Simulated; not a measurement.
# SmW2: from a guess to a relaxed structure, part 3 of 3

Where does this trial cell of SmW2 go when cell and atoms are let free?

DFT PBE, scalar-relativistic, plane waves, PAW; 4f electrons in the core of a trivalent norm-conserving potential. The steps go on from the part before.

## 5. A run with other settings

input.yaml reads:

```yaml
crystal:
  lattice:
    - [0.0, 2.58644661, 2.58644661]
    - [2.58644661, 0.0, 2.58644661]
    - [2.58644661, 2.58644661, 0.0]
  atoms:
    - { symbol: Sm, position: [0.5, 0.5, 0.5] }
    - { symbol: W, position: [0.75, 0.75, 0.75] }
    - { symbol: W, position: [0.25, 0.25, 0.25] }
basis:
  ecutwfc: 690
kpoints:
  mp_grid: { grid: [12, 12, 12] }
hamiltonian:
  xc: pbe
  pseudopotentials:
    kind: paw
    paw: { Sm: "pseudopotentials/pbe/nc/lanthanide_3plus/Sm.nc.paw" }
scf:
  occupations: { method: gaussian, width: 0.1 }
  max_iter: 50
output:
  forces: true
  eigenvalues: true
  stress: true
```

Command:

```sh
dft run input.yaml --threads 1 --pin off --max-ram 2560MiB --backend cpu --events-out ev --progress --plain --runs-dir out
```

Output, shortened:

```text
Warning: RAYON_NUM_THREADS=1 ignored (pool sized by the plan → 1); use --threads N
Sm: read from a norm-conserving record beside PAW files; such a site has no one-centre terms, and under a hybrid no exact exchange with its core (scaled_semilocal), whatever hamiltonian.pseudopotentials.frozen_core_exchange says
[...]
Pseudopotentials: kind: paw
Pseudopotential: Sm, nc, valence charge 11, recommended cutoff 680.284656 eV (normal), <dir>
[...]
Fermi energy:    32.146904 eV
[...]
--- Forces (eV/Å), atoms counted from 1 ---
  atom   1  Sm     0.00000000     0.00000000     0.00000000
  atom   2  W      0.00000000     0.00000000     0.00000000
  atom   3  W      0.00000000     0.00000000     0.00000000
[...]
--- Stress (GPa, compression-positive) ---
      296.781366       0.000000      -0.000000
       -0.000000     296.781366      -0.000000
       -0.000000       0.000000     296.781366
  P = ⅓ Tr σ = 296.7814 GPa (2967.814 kbar)
--- Band table (eV; the first three rows and the last of 72) ---
[... band rows left out ...]
[...]
```

Run time: 18 s. Hardware: 1 thread of Intel Xeon at 2.50GHz (Skylake/Cascade Lake), shared host; peak memory 0.39 GiB.

## 6. Checking the result

The program finished normally, with warnings (mixed paw set). It gives a pressure of 297 GPa, far from the sound run.

All distances are much too short, so cores begin to overlap. The shortest distance in the input is 2.24 Å, between atoms 1 (Sm) and 2 (W).

Remedy: use the intended lattice or bond lengths.

| run | ending | energy change | pressure (GPa) | gap (eV) | force (eV/Å) | cycles | time |
| --- | --- | --- | --- | --- | --- | --- | --- |
| step 4 | converged | 0 | 0.0 | 0.00 | 0.00 | - | 3.6 min |
| altered | converged | +5.37 eV/atom | 296.8 | 0.00 | 0.00 | 7 | 18 s |

Changing the structure moves the energy by +5.37 eV/atom, and the pressure goes from 0.0 to 296.8 GPa.

## 7. Outcome

What follows sums up all 3 parts. Changes of volume or cell count from the first structure of part 1.

| quantity | value |
| --- | --- |
| symmetry at the end (tolerance 0.05 Å) | space group Fm-3m (No. 225) |
| conventional cell | a = 6.466 Å, b = 6.466 Å, c = 6.466 Å, α = 90.00°, β = 90.00°, γ = 90.00° |
| volume | 22.53 Å³/atom |
| energy over the elements | +2.28 eV/atom |
| gap on the mesh | none (metal) |

**Reading.** The space group Fm-3m (No. 225) is kept, and the volume per atom shrinks by 7.9 % from the first guess. The formation energy is positive, so the separate elements lie lower. No finished test with a distortion of lower symmetry is shown, so the end may be a saddle point. The runs treat Sm, W without spin-orbit coupling. The lanthanide's 4f electrons sit in the core of its potential, so it is trivalent by construction and shows no f bands or moments.

